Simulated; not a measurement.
# NbSn2Te3: what a guessed cell relaxes into, part 3 of 4

The task: take a trial cell of NbSn2Te3 to zero force and stress.

DFT PBE, scalar-relativistic, plane waves, PAW. Earlier steps stand in the parts before.

## (4) Spin check on a coarse mesh

input.yaml

```yaml
crystal:
  lattice:
    - [3.7694608112, 0.0, 0.0]
    - [-1.8847304056, 3.2644488211, 0.0]
    - [0.0, 0.0, 14.0219062403]
  atoms:
    - { symbol: Nb, position: [0.0, 0.0, 0.0], spin: 1.0 }
    - { symbol: Sn, position: [0.3333333333, 0.6666666667, 0.3419398353] }
    - { symbol: Sn, position: [0.6666666667, 0.3333333333, 0.6580601647] }
    - { symbol: Te, position: [0.3333333333, 0.6666666667, 0.8704465478] }
    - { symbol: Te, position: [0.6666666667, 0.3333333333, 0.1295534522] }
    - { symbol: Te, position: [0.0, 0.0, 0.5] }
basis:
  ecutwfc: 420
kpoints:
  mp_grid: { grid: [6, 6, 2] }
hamiltonian:
  xc: pbe
scf:
  occupations: { method: gaussian, width: 0.1 }
  lower_state_search: "off"
output:
  forces: true
  stress: true
  eigenvalues: true
  populations: true
magnetization:
  spin_polarized: true
```

Started as:

```sh
dft run input.yaml --threads 1 --pin off --max-ram 2560MiB --backend cpu --events-out ev --progress --plain --runs-dir out
```

Log, cut to the lines that bear on the results:

```text
[...]
SCF converged after 22 iterations
Magnetization: 0.0012 μB (44.5006 up, 44.4994 down)
Absolute magnetization: 0.0015 μB (∫|ρ↑−ρ↓|, with the PAW one-centre terms)
Spin contamination: 0.0000 ħ² per cell (⟨S²⟩ above its minimum at these occupations)
[...]
        0.000000       0.000000       0.034577
  P = ⅓ Tr σ = -0.0186 GPa (-0.186 kbar)
--- Band table (eV; the first three rows and the last of 28) ---
[...]
--- Löwdin populations: 6 sites ---
  site symbol       q [e]    m [muB]
     0     Nb     12.9640     0.0013
     1     Sn     13.9671    -0.0000
     2     Sn     13.9671    -0.0000
     3     Te     15.9503    -0.0001
     4     Te     15.9503    -0.0001
     5     Te     15.9199     0.0000
  spilling = 0.003161 (of n_electrons = 89.000000)
```

Wall time 75 s (1 thread of Arm Neoverse N1, shared host); peak memory 0.56 GiB.

Per atom:

```csv
atom,Löwdin electrons
Nb1,12.96
Sn2,13.97
Sn3,13.97
Te4,15.95
Te5,15.95
Te6,15.92
```

The Löwdin counts miss 0.28 of the 89 electrons, which the atomic orbitals do not span, so they are no charges.

The same cell is solved with trial moments on Nb. The largest site moment that stays is 0.00 μB and the cell's total 0.00 μB. The workflow keeps spin only above 0.25 μB on a site, so the next run goes without spin.

(Continued in part 4 of 4.)
